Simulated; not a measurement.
# Na4BeHg2: one candidate of a structure search, part 2 of 3

Aim: relax a trial structure of Na4BeHg2 and see where it ends.

DFT PBE, scalar-relativistic, plane waves, PAW. Earlier steps stand in the parts before.

## 3. Final relaxation

Contents of input.yaml:

```yaml
crystal:
  lattice:
    - [3.66824326, 0.0, 0.0]
    - [-1.83412163, 3.17679185, 0.0]
    - [0.0, 0.0, 18.55580833]
  atoms:
    - { symbol: Na, position: [0.0, 0.0, 0.0] }
    - { symbol: Na, position: [0.66666667, 0.33333333, 0.29887084] }
    - { symbol: Na, position: [0.0, 0.0, 0.46900965] }
    - { symbol: Na, position: [0.0, 0.0, 0.70112916] }
    - { symbol: Be, position: [0.33333333, 0.66666667, 0.58506941] }
    - { symbol: Hg, position: [0.33333333, 0.66666667, 0.14943542] }
    - { symbol: Hg, position: [0.33333333, 0.66666667, 0.85056458] }
basis:
  ecutwfc: 420
kpoints:
  mp_grid: { grid: [12, 12, 2] }
hamiltonian:
  xc: pbe
scf:
  occupations: { method: gaussian, width: 0.1 }
output:
  forces: true
  stress: true
  eigenvalues: true
  write_density: true
  write_potential: true
  elf: true
  volumetric_format: npy
relax:
  adjacent_minimum: "off"
  f_tol: 0.01
  max_steps: 80
  cell: { stress_tol: 0.05 }
```

Run with:

```bash
> dft run input.yaml --threads 1 --pin off --max-ram 2560MiB --backend cpu --events-out ev --progress --plain --runs-dir out
```

The log of the run:

```text
Warning: RAYON_NUM_THREADS=1 ignored (pool sized by the plan → 1); use --threads N
Engine: dft, x86_64-unknown-linux-gnu
Pseudopotentials: kind: paw
Pseudopotential: Na, paw, valence charge 9, recommended cutoff 420 eV (normal), Na.paw
Pseudopotential: Be, paw, valence charge 2, recommended cutoff 420 eV (normal), Be.paw
Pseudopotential: Hg, paw, valence charge 20, recommended cutoff 420 eV (normal), Hg.paw
Functional definition: PBE
  parameter kappa = 0.804
  parameter beta = 0.06672455060314922
  exchange = pbe_x(kappa = kappa, mu = beta*pi^2/3)
  correlation = pbe_c(beta = beta)
Crystal: 7 atoms, lattice volume = 216.235 Å³
Basis set: ecut = 420 eV, 4191 PW (Γ), exchange–correlation on 50×50×250 points (8 copies of the dense FFT grid, shifted against one another)
Bands: 47, of which v1, the nominal top of the filled ones, is band 39 counted from 1 (38 counted from 0)
Symmetry: 6 space group operations
Space group: P3m1 (ITA 156), of the structure as read, at distance tolerance 6.0e-5 Å
k-points: 38 of 288 (time reversal used)
Non-local potential: Na, projectors of the file, l = 0: 3, l = 1: 2, l = 2: 1
Non-local potential: Be, projectors of the file, l = 0: 2, l = 1: 2, l = 2: 1
Non-local potential: Hg, projectors of the file, l = 0: 3, l = 1: 2, l = 2: 2, l = 3: 1
PAW form: soft (Blöchl's): semilocal exchange-correlation on the pseudo side does not see the compensation charge
PAW one-centre angular grid: Na, 110 points (default); XC on 64 Gauss nodes
PAW one-centre angular grid: Be, 110 points (default); XC on 64 Gauss nodes
PAW one-centre angular grid: Hg, 590 points (default); XC on 64 Gauss nodes
Initial density: superposition of atomic densities (neutral atoms: chi_scale 0, normalization atom), corrected by the library's trained network
Initial wavefunctions: pseudopotential atomic-orbital guess
Functional: x = pbe(κ = 0.804, μ = 0.2195149727645171), c = pbe(β = 0.06672455060314922)
SCF iter   1: F=—  HF=-33663.844570 eV  |F-HF|=—  |Δ(HF+E_count)|=         —  Δρ=6.11e-3  dr2=4.48e0  ethr=1.77e-3  ⟨swp⟩=8.6  Hψ=7078  notcnv=0  defer=4
preconditioner: auto → Kerker (q_TF=auto, 2.302 Å⁻¹)  [metal: Δε(μ)=0.042 eV  Ē_g=7.432 eV  σ=0.100 eV  W_gap=0.24  n_scr=54 (ndim 8)  ℏωp=13.8 eV  f_vac=0.000  D(μ)=4.34/eV (n_scr^D=10)]
SCF iter   2: F=—  HF=-33663.745946 eV  |F-HF|=—  |Δ(HF+E_count)|=   9.86e-2  Δρ=4.30e-3  dr2=2.43e0  ethr=1.77e-3  ⟨swp⟩=1.0  Hψ=2090  notcnv=0  defer=7
SCF iter   3: F=—  HF=-33663.677810 eV  |F-HF|=—  |Δ(HF+E_count)|=   6.81e-2  Δρ=2.83e-3  dr2=3.08e-1  ethr=1.77e-3  ⟨swp⟩=2.0  Hψ=1903  notcnv=0  defer=7
SCF iter   4: F=—  HF=-33663.661500 eV  |F-HF|=—  |Δ(HF+E_count)|=   1.63e-2  Δρ=6.30e-4  dr2=3.69e-2  ethr=3.95e-4  ⟨swp⟩=1.0  Hψ=2091  notcnv=0  defer=38
SCF iter   5: F=—  HF=-33663.659886 eV  |F-HF|=—  |Δ(HF+E_count)|=   1.61e-3  Δρ=3.11e-4  dr2=6.62e-3  ethr=4.73e-5  ⟨swp⟩=1.0  Hψ=1712  notcnv=0  defer=38
SCF iter   6: F=—  HF=-33663.659505 eV  |F-HF|=—  |Δ(HF+E_count)|=   3.81e-4  Δρ=1.33e-4  dr2=6.71e-4  ethr=8.49e-6  ⟨swp⟩=1.0  Hψ=1714  notcnv=0  defer=38
SCF iter   7: F=—  HF=-33663.659485 eV  |F-HF|=—  |Δ(HF+E_count)|=   2.07e-5  Δρ=7.80e-5  dr2=3.97e-4  ethr=8.61e-7  ⟨swp⟩=1.3  Hψ=1722  notcnv=0  defer=38
SCF iter   8: F=—  HF=-33663.659479 eV  |F-HF|=—  |Δ(HF+E_count)|=   5.41e-6  Δρ=1.98e-5  dr2=2.31e-5  ethr=5.09e-7  ⟨swp⟩=1.0  Hψ=1712  notcnv=0  defer=38
SCF iter   9: F=—  HF=-33663.659462 eV  |F-HF|=—  |Δ(HF+E_count)|=   1.74e-5  Δρ=8.57e-6  dr2=4.01e-6  ethr=2.97e-8  ⟨swp⟩=1.0  Hψ=1718  notcnv=0  defer=38
SCF iter  10: F=—  HF=-33663.659462 eV  |F-HF|=—  |Δ(HF+E_count)|=   1.75e-7  Δρ=3.37e-6  dr2=1.09e-7  ethr=5.15e-9  ⟨swp⟩=1.0  Hψ=1713  notcnv=0  defer=38
SCF iter  11: F=-33663.659462 eV  HF=-33663.659462 eV  |F-HF|=6.44e-9  |Δ(HF+E_count)|=   1.45e-8  Δρ=1.24e-6  dr2=8.21e-9  ethr=1.28e-10  ⟨swp⟩=14.5  Hψ=10949  notcnv=0
SCF 1 converged in 11 iterations: F = -33663.659462 eV  dr2 = 8.21e-9
relax step   1: F+E_penalty+E_count = -33663.65946166 eV  Δ(F+E_penalty+E_count) = +0.000e0 eV  max|allowed force component| = 1.748e-1 eV/Å  Δτ_max = 0.0000 Å  P = -1.464 GPa  Ω = 216.235 Å³  (11 SCF iters, dr2 threshold 1.00e-7 eV, accepted)
Crystal: 7 atoms, lattice volume = 206.707 Å³
Basis set: ecut = 420 eV, 3985 PW (Γ), exchange–correlation on 50×50×250 points (8 copies of the dense FFT grid, shifted against one another)
Initial density: handed on by an earlier stage of this run
Initial wavefunctions: those handed on with the density
SCF iter   1: F=—  HF=-33663.926152 eV  |F-HF|=—  |Δ(HF+E_count)|=         —  Δρ=7.36e-3  dr2=3.68e0  ethr=3.10e-3  ⟨swp⟩=6.2  Hψ=5888  notcnv=0  defer=1
preconditioner: auto → Kerker (q_TF=auto, 2.319 Å⁻¹)  [metal: Δε(μ)=0.016 eV  Ē_g=7.500 eV  σ=0.100 eV  W_gap=0.09  n_scr=54 (ndim 8)  ℏωp=14.1 eV  f_vac=0.000  D(μ)=3.97/eV (n_scr^D=10)]
SCF iter   2: F=—  HF=-33663.834146 eV  |F-HF|=—  |Δ(HF+E_count)|=   9.20e-2  Δρ=4.28e-3  dr2=1.65e0  ethr=3.10e-3  ⟨swp⟩=1.0  Hψ=2090  notcnv=0  defer=2
SCF iter   3: F=—  HF=-33663.767489 eV  |F-HF|=—  |Δ(HF+E_count)|=   6.67e-2  Δρ=1.29e-3  dr2=6.46e-2  ethr=2.11e-3  ⟨swp⟩=1.4  Hψ=1752  notcnv=0  defer=9
SCF iter   4: F=—  HF=-33663.763351 eV  |F-HF|=—  |Δ(HF+E_count)|=   4.14e-3  Δρ=6.57e-4  dr2=1.00e-2  ethr=8.28e-5  ⟨swp⟩=1.2  Hψ=2102  notcnv=0  defer=58
SCF iter   5: F=—  HF=-33663.762394 eV  |F-HF|=—  |Δ(HF+E_count)|=   9.57e-4  Δρ=3.46e-4  dr2=1.19e-3  ethr=1.29e-5  ⟨swp⟩=1.6  Hψ=1748  notcnv=0  defer=58
SCF iter   6: F=—  HF=-33663.762243 eV  |F-HF|=—  |Δ(HF+E_count)|=   1.51e-4  Δρ=1.06e-4  dr2=3.43e-4  ethr=1.53e-6  ⟨swp⟩=2.0  Hψ=2546  notcnv=0  defer=58
SCF iter   7: F=—  HF=-33663.762223 eV  |F-HF|=—  |Δ(HF+E_count)|=   1.97e-5  Δρ=4.14e-5  dr2=5.22e-5  ethr=4.39e-7  ⟨swp⟩=1.2  Hψ=1729  notcnv=0  defer=58
SCF iter   8: F=—  HF=-33663.762220 eV  |F-HF|=—  |Δ(HF+E_count)|=   2.99e-6  Δρ=1.31e-5  dr2=3.53e-6  ethr=6.69e-8  ⟨swp⟩=1.3  Hψ=1726  notcnv=0  defer=58
SCF iter   9: F=-33663.762219 eV  HF=-33663.762220 eV  |F-HF|=5.51e-7  |Δ(HF+E_count)|=   1.33e-7  Δρ=5.69e-6  dr2=6.37e-7  ethr=8.97e-10  ⟨swp⟩=15.1  Hψ=12708  notcnv=0
SCF 2 converged in 9 iterations: F = -33663.762219 eV  dr2 = 6.37e-7
relax step   2: F+E_penalty+E_count = -33663.76221933 eV  Δ(F+E_penalty+E_count) = -1.028e-1 eV  max|allowed force component| = 1.324e-1 eV/Å  Δτ_max = 0.0894 Å  P = -1.150 GPa  Ω = 206.707 Å³  energy of the carried Pulay correction = +8.814e-4 eV  (9 SCF iters, dr2 threshold 7.00e-7 eV, accepted)
Crystal: 7 atoms, lattice volume = 182.726 Å³
Basis set: ecut = 420 eV, 3551 PW (Γ), exchange–correlation on 50×50×250 points (8 copies of the dense FFT grid, shifted against one another)
SCF iter   1: F=—  HF=-33664.672929 eV  |F-HF|=—  |Δ(HF+E_count)|=         —  Δρ=1.73e-2  dr2=1.77e1  ethr=3.10e-3  ⟨swp⟩=6.8  Hψ=6088  notcnv=0  defer=11
preconditioner: auto → Kerker (q_TF=auto, 2.367 Å⁻¹)  [metal: Δε(μ)=0.031 eV  Ē_g=7.464 eV  σ=0.100 eV  W_gap=0.18  n_scr=54 (ndim 8)  ℏωp=15.0 eV  f_vac=0.000  D(μ)=3.45/eV (n_scr^D=10)]
SCF iter   2: F=—  HF=-33664.242058 eV  |F-HF|=—  |Δ(HF+E_count)|=   4.31e-1  Δρ=1.01e-2  dr2=8.00e0  ethr=3.10e-3  ⟨swp⟩=1.0  Hψ=2090  notcnv=0  defer=17
SCF iter   3: F=—  HF=-33663.903073 eV  |F-HF|=—  |Δ(HF+E_count)|=   3.39e-1  Δρ=2.80e-3  dr2=4.84e-1  ethr=3.10e-3  ⟨swp⟩=2.0  Hψ=1928  notcnv=0  defer=19
SCF iter   4: F=—  HF=-33663.877033 eV  |F-HF|=—  |Δ(HF+E_count)|=   2.60e-2  Δρ=1.53e-3  dr2=6.27e-2  ethr=6.21e-4  ⟨swp⟩=1.6  Hψ=2126  notcnv=0  defer=76
SCF iter   5: F=—  HF=-33663.871051 eV  |F-HF|=—  |Δ(HF+E_count)|=   5.98e-3  Δρ=7.07e-4  dr2=7.49e-3  ethr=8.04e-5  ⟨swp⟩=1.7  Hψ=1752  notcnv=0  defer=76
SCF iter   6: F=—  HF=-33663.870493 eV  |F-HF|=—  |Δ(HF+E_count)|=   5.58e-4  Δρ=2.76e-4  dr2=3.79e-3  ethr=9.60e-6  ⟨swp⟩=1.1  Hψ=1713  notcnv=0  defer=76
SCF iter   7: F=—  HF=-33663.870315 eV  |F-HF|=—  |Δ(HF+E_count)|=   1.78e-4  Δρ=1.49e-4  dr2=1.46e-3  ethr=4.86e-6  ⟨swp⟩=1.0  Hψ=1709  notcnv=0  defer=76
SCF iter   8: F=—  HF=-33663.870224 eV  |F-HF|=—  |Δ(HF+E_count)|=   9.05e-5  Δρ=7.63e-5  dr2=3.36e-4  ethr=1.87e-6  ⟨swp⟩=1.1  Hψ=1714  notcnv=0  defer=76
SCF iter   9: F=—  HF=-33663.870194 eV  |F-HF|=—  |Δ(HF+E_count)|=   3.01e-5  Δρ=3.49e-5  dr2=7.04e-5  ethr=4.31e-7  ⟨swp⟩=1.0  Hψ=1762  notcnv=0  defer=76
SCF iter  10: F=—  HF=-33663.870187 eV  |F-HF|=—  |Δ(HF+E_count)|=   7.19e-6  Δρ=1.34e-5  dr2=2.07e-6  ethr=9.03e-8  ⟨swp⟩=1.7  Hψ=1761  notcnv=0  defer=76
SCF iter  11: F=-33663.870187 eV  HF=-33663.870187 eV  |F-HF|=2.72e-7  |Δ(HF+E_count)|=   1.94e-7  Δρ=6.50e-6  dr2=3.51e-7  ethr=8.97e-10  ⟨swp⟩=15.8  Hψ=13010  notcnv=0
SCF 3 converged in 11 iterations: F = -33663.870187 eV  dr2 = 3.51e-7
relax step   3: F+E_penalty+E_count = -33663.87018664 eV  Δ(F+E_penalty+E_count) = -1.080e-1 eV  max|allowed force component| = 4.627e-2 eV/Å  Δτ_max = 0.1962 Å  P = +0.357 GPa  Ω = 182.726 Å³  energy of the carried Pulay correction = +3.287e-3 eV  (11 SCF iters, dr2 threshold 7.00e-7 eV, accepted)
[... 15 lines left out ...]
relax step   4: F+E_penalty+E_count = -33663.87815457 eV  Δ(F+E_penalty+E_count) = -7.968e-3 eV  max|allowed force component| = 2.404e-2 eV/Å  Δτ_max = 0.0448 Å  P = -0.076 GPa  Ω = 186.997 Å³  energy of the carried Pulay correction = +2.837e-3 eV  (10 SCF iters, dr2 threshold 7.00e-7 eV, accepted)
[... 15 lines left out ...]
relax step   5: F+E_penalty+E_count = -33663.87976528 eV  Δ(F+E_penalty+E_count) = -1.611e-3 eV  max|allowed force component| = 5.956e-3 eV/Å  Δτ_max = 0.0313 Å  P = -0.000 GPa  Ω = 185.667 Å³  energy of the carried Pulay correction = +2.976e-3 eV  (10 SCF iters, dr2 threshold 3.61e-8 eV, accepted)
Basis set: ecut = 420 eV, 3589 PW (Γ), exchange–correlation on 48×48×250 points (8 copies of the dense FFT grid, shifted against one another)
Initial wavefunctions: pseudopotential atomic-orbital guess (no wavefunctions were taken with the density)
iter 1 solved again at ethr=3.00e-6 eV; its pass at ethr=3.10e-3 eV (dr2=2.34e-3 eV) is discarded
SCF iter   1: F=—  HF=-33663.876454 eV  |F-HF|=—  |Δ(HF+E_count)|=         —  Δρ=2.21e-4  dr2=1.42e-5  ethr=3.00e-6  ⟨swp⟩=2.3  Hψ=9618  notcnv=0
eigensolver tolerance schedule: the retry pair's looser diagonalisation over-reported the residual by 163.01 of it (diagonalisation noise at 0.19 of the residual, at the tolerance the schedule requests for it); recorded, not acted on — ethr = c·dr2/N_el stays at c = 1.0e-1
preconditioner: auto → Kerker (q_TF=auto, 2.361 Å⁻¹)  [metal: Δε(μ)=0.017 eV  Ē_g=8.089 eV  σ=0.100 eV  W_gap=0.10  n_scr=54 (ndim 8)  ℏωp=14.9 eV  f_vac=0.000  D(μ)=2.91/eV (n_scr^D=8)]
SCF iter   2: F=—  HF=-33663.876517 eV  |F-HF|=—  |Δ(HF+E_count)|=   6.29e-5  Δρ=1.12e-4  dr2=3.35e-6  ethr=1.83e-8  ⟨swp⟩=2.2  Hψ=3246  notcnv=0
SCF iter   3: F=—  HF=-33663.876354 eV  |F-HF|=—  |Δ(HF+E_count)|=   1.63e-4  Δρ=1.87e-5  dr2=1.49e-7  ethr=4.29e-9  ⟨swp⟩=2.0  Hψ=3213  notcnv=0
SCF iter   4: F=—  HF=-33663.876354 eV  |F-HF|=—  |Δ(HF+E_count)|=   1.73e-7  Δρ=1.24e-6  dr2=1.84e-8  ethr=1.90e-10  ⟨swp⟩=2.0  Hψ=2346  notcnv=0
SCF iter   5: F=—  HF=-33663.876354 eV  |F-HF|=—  |Δ(HF+E_count)|=  9.31e-10  Δρ=4.51e-7  dr2=3.12e-9  ethr=2.36e-11  ⟨swp⟩=1.0  Hψ=1787  notcnv=0
SCF iter   6: F=—  HF=-33663.876354 eV  |F-HF|=—  |Δ(HF+E_count)|=  2.40e-10  Δρ=2.34e-7  dr2=5.37e-10  ethr=4.00e-12  ⟨swp⟩=1.3  Hψ=1796  notcnv=0
SCF iter   7: F=—  HF=-33663.876354 eV  |F-HF|=—  |Δ(HF+E_count)|=  3.64e-11  Δρ=8.76e-8  dr2=1.21e-10  ethr=1.00e-12  ⟨swp⟩=1.6  Hψ=1882  notcnv=0
SCF iter   8: F=-33663.876354 eV  HF=-33663.876354 eV  |F-HF|=4.37e-11  |Δ(HF+E_count)|=    0.00e0  Δρ=5.71e-8  dr2=4.26e-11  ethr=1.00e-12  ⟨swp⟩=5.8  Hψ=7191  notcnv=0
SCF 6 converged in 8 iterations: F = -33663.876354 eV  dr2 = 4.26e-11
relax step   6: F+E_penalty+E_count = -33663.87635424 eV  Δ(F+E_penalty+E_count) = +3.411e-3 eV  max|allowed force component| = 5.968e-3 eV/Å  Δτ_max = 0.0000 Å  P = +0.000 GPa  Ω = 185.667 Å³  stress off target by 5.16e-3 GPa  SCF on the basis re-selected at this cell (its energy is not comparable with the rows above)  (8 SCF iters)
basis re-selected at this cell: Δ(F+E_penalty+E_count) = +3.411e-3 eV, ΔP = +0.000 GPa vs the last step (what re-selecting the basis moved, of the pressure what is left beyond the Pulay correction that the steps carried, after the strain that the cell walked since its last selection, with what the two solves' SCF thresholds leave and, on support functions, any second-order correction that the steps lacked; it is no measure of the basis error at this ecutwfc). The dense FFT grid was sized anew with the basis: this SCF ran on 24×24×125 points, the steps before it on 25×25×125, so part of this shift can come from that change (see relax.cell in the input reference). This SCF's stress stands 5.16e-3 GPa from its target on what of the cell is left free (relax.cell.stress_tol is 5.00e-2 GPa) and its largest allowed force component is 5.97e-3 eV/Å (relax.f_tol is 1.00e-2 eV/Å): within both
SCF converged after 8 iterations
Free energy (F): -33663.876354 eV
Harris-Foulkes:  -33663.876354 eV  (|F-HF|=4.37e-11)
Internal energy: -33663.861792 eV  (E = F + TS)
E sigma→0 (E₀):  -33663.869073 eV
Entropy (-TS):   -0.014563 eV (-2.080 meV/atom)
Fermi energy:    5.693839 eV
--- Per-component energies (eV) ---
  E_band       = -1956.172400
  E_kinetic    = 1704.541129
  E_local      = -18339.609582  (includes V_loc(G=0)·N_el)
  E_nonlocal   = 609.980414
  E_hartree    = 7928.024014
  E_xc         = -612.860168
  E_vxc        = -740.833388  (∫ρ·V_xc dr)
  E_paw        = -21001.602226  (= ΣΔE_a)
  E_vpaw       = -1046.300830  (= ΣTr[D̂ρ^β])
  E_aug_tail   = 0.001741  (compensation charges beyond the density's cutoff)
  E_ewald      = -3952.337114
  E_smearing   = -0.014563  (= −TS)
  E_closure    = 0.000000  (closes the sum)
  Σ components = -33663.876354   (vs F -33663.876354, Δ=0.00e0)
--- Forces (eV/Å), atoms counted from 1 ---
  atom   1  Na     0.00000000     0.00000000     0.00334941
  atom   2  Na     0.00000000     0.00000000     0.00286233
  atom   3  Na     0.00000000    -0.00000000    -0.00596654
  atom   4  Na     0.00000000    -0.00000000    -0.00535516
  atom   5  Be     0.00000000     0.00000000     0.00363341
  atom   6  Hg     0.00000000    -0.00000000     0.00308671
  atom   7  Hg    -0.00000000     0.00000000    -0.00160202
  max |Σ_I F_I| component: 8.13e-6 eV/Å
--- Stress (GPa, compression-positive) ---
        0.002608       0.000000       0.000000
        0.000000       0.002608      -0.000000
        0.000000      -0.000000      -0.005158
  P = ⅓ Tr σ = 0.0000 GPa (0.000 kbar)
--- Band table (eV; the first three rows and the last of 38) ---
  k-point 0: bands = ["-109.3816", "-109.3196", "-57.8534", "-57.7950", "-57.7930", "-57.7930", "-57.7289", "-57.7289", "-47.2290", "-47.1411", "-46.9048", "-46.7987", "-19.1403", "-19.1298", "-19.1298", "-19.0480", "-19.0457", "-19.0457", "-18.8149", "-18.8068", "-18.8068", "-18.7046", "-18.7046", "-18.7043", "-1.9104", "-1.8456", "-1.3452", "-1.3452", "-1.2785", "-1.2785", "-1.0941", "-1.0141", "-1.0141", "-0.9546", "-0.9546", "-0.7945", "0.7732", "2.8079", "3.0119", "4.8016", "4.8808", "7.9216", "8.4231", "11.5839", "11.7773", "11.7773", "12.2521"]
  k-point 1: bands = ["-109.3816", "-109.3196", "-57.8534", "-57.7950", "-57.7930", "-57.7930", "-57.7289", "-57.7289", "-47.2290", "-47.1411", "-46.9048", "-46.7987", "-19.1403", "-19.1298", "-19.1298", "-19.0480", "-19.0457", "-19.0457", "-18.8149", "-18.8068", "-18.8068", "-18.7046", "-18.7046", "-18.7043", "-1.9104", "-1.8456", "-1.3452", "-1.3452", "-1.2785", "-1.2785", "-1.0935", "-1.0141", "-1.0141", "-0.9546", "-0.9546", "-0.7958", "0.7794", "2.5802", "3.7109", "3.7546", "5.7542", "7.0272", "9.6583", "10.2816", "11.7773", "11.7773", "13.2836"]
  k-point 2: bands = ["-109.3816", "-109.3196", "-57.8533", "-57.7949", "-57.7937", "-57.7932", "-57.7296", "-57.7291", "-47.2287", "-47.1408", "-46.9045", "-46.7984", "-19.1396", "-19.1342", "-19.1309", "-19.0501", "-19.0473", "-19.0467", "-18.8142", "-18.8112", "-18.8078", "-18.7091", "-18.7056", "-18.7036", "-1.8291", "-1.7654", "-1.3626", "-1.3012", "-1.2959", "-1.2344", "-1.0641", "-1.0232", "-1.0218", "-0.9936", "-0.9623", "-0.7181", "0.8791", "2.9389", "3.1511", "4.9247", "5.0091", "8.0313", "8.5280", "11.2809", "11.6071", "11.7037", "12.3580"]
  k-point 37: bands = ["-109.3814", "-109.3194", "-57.8523", "-57.8007", "-57.8007", "-57.7938", "-57.7366", "-57.7365", "-47.2243", "-47.1364", "-46.9001", "-46.7940", "-19.1752", "-19.1748", "-19.1289", "-19.0919", "-19.0910", "-19.0361", "-18.8528", "-18.8520", "-18.8035", "-18.7512", "-18.7501", "-18.6922", "-1.4028", "-1.4017", "-1.3401", "-1.3381", "-1.1869", "-1.1867", "-1.1854", "-1.1345", "-1.1175", "-1.1088", "3.6008", "3.7814", "5.1233", "5.8808", "5.9546", "6.6732", "6.7699", "6.9778", "7.1078", "7.1146", "7.7522", "8.4979", "8.6313"]
--- Relaxed structure (5 steps of the walk, 5 accepted, 1 SCFs on fresh bases) ---
  F+E_penalty+E_count = -33663.87635424 eV   max|allowed force component| = 5.968e-3 eV/Å   (the final SCF, on the basis selected at the relaxed cell)
  cell:  # Å, volume = 185.6667 Å³
    - [3.4310580670097184, 5.0220196396233767e-33, -2.259212748198486e-17]
    - [-1.7155290335048592, 2.9713834478899463, 1.129606374099243e-17]
    - [-1.1428227563905273e-16, 3.810582911090356e-32, 18.211564772664182]
  atoms:
    - { symbol: Na, position: [-5.824162736150184e-17, 4.229421042252117e-17, -0.00023260402911252952] }
    - { symbol: Na, position: [0.6666666666666666, 0.3333333333333334, 0.28437366310004825] }
    - { symbol: Na, position: [-5.977833463223196e-17, 4.229421042252117e-17, 0.46467263891371385] }
    - { symbol: Na, position: [-5.285374106647436e-17, 4.229421042252117e-17, 0.7152871161990905] }
    - { symbol: Be, position: [0.33333333333333337, 0.6666666666666667, 0.5892747722911733] }
    - { symbol: Hg, position: [0.33333333333333337, 0.6666666666666667, 0.1420016562942063] }
    - { symbol: Hg, position: [0.3333333333333334, 0.6666666666666667, 0.8587018172308805] }
```

Wall time 3.9 min (1 thread of Intel Xeon at 2.70GHz, shared host); peak memory 0.61 GiB.

Relaxation path:

```
step  energy from step 1 (eV/cell)  largest force component (eV/Å)  pressure (GPa)  volume (Å³)
   1                        0.0000                          0.1748           -1.46       216.24
   2                       -0.1028                          0.1324           -1.15       206.71
   3                       -0.2107                          0.0463            0.36       182.73
   4                       -0.2187                          0.0240           -0.08       187.00
   5                       -0.2203                          0.0060            0.00       185.67
   6                       -0.2169                          0.0060            0.00       185.67
```

Step 1 is the start. Step 6 repeats the geometry before it on a plane-wave basis chosen anew for that cell, so its energy need not be comparable with the rows above.

|  | before | after | change |
| --- | --- | --- | --- |
| a (Å) | 3.668 | 3.431 | -6.5 % |
| b (Å) | 3.668 | 3.431 | -6.5 % |
| c (Å) | 18.556 | 18.212 | -1.9 % |
| volume (Å³/atom) | 30.89 | 26.52 | -14.1 % |
| shortest distance (Å) | 3.020 | 3.012 | -0.3 % |
| space group (0.01 Å) | P3m1 | P3m1 | same |

Forces and stress were held to the start's 6 operations: a distortion of lower symmetry was not tested.

Density in a lattice plane of the grid's cell (edges 3.43 and 18.21 Å, at 0.667 of the third edge), which holds Be and Hg.

Ten even steps from '0' (0.03 e/Å³) to '9' (16.03 e/Å³):
```
000000
001000
039300
000000
000000
000000
000000
000000
000000
000000
000000
000000
000000
000000
000000
000000
039300
001000
000000
000000
```
Columns run along the first of these edges and rows up along the second, over one cell in 6 and 20 even steps from the bottom left corner. Atoms in the plane (fractional): Be at (0.33, 0.59), Hg at (0.33, 0.14), Hg at (0.33, 0.86).

ELF in the same plane.

Ten even steps from '0' (0.01) to '9' (0.89):
```
133310
345431
358531
333331
023200
026300
599952
740474
797974
068600
025200
355531
366632
025200
024200
333331
358531
345431
134310
013100
```
Columns run along the first of these edges and rows up along the second, over one cell in 6 and 20 even steps from the bottom left corner. Atoms in the plane (fractional): Be at (0.33, 0.59), Hg at (0.33, 0.14), Hg at (0.33, 0.86).

Both are smooth fields of the valence electrons: close to the nuclei they are not physical.

Maxima of ELF outside the ion cores: 0.90 beside Be, off the lines to its neighbours, 1.1 Å from Be; 0.60 between the atoms, 2.2 Å from Na.

(Continued in part 3 of 3.)
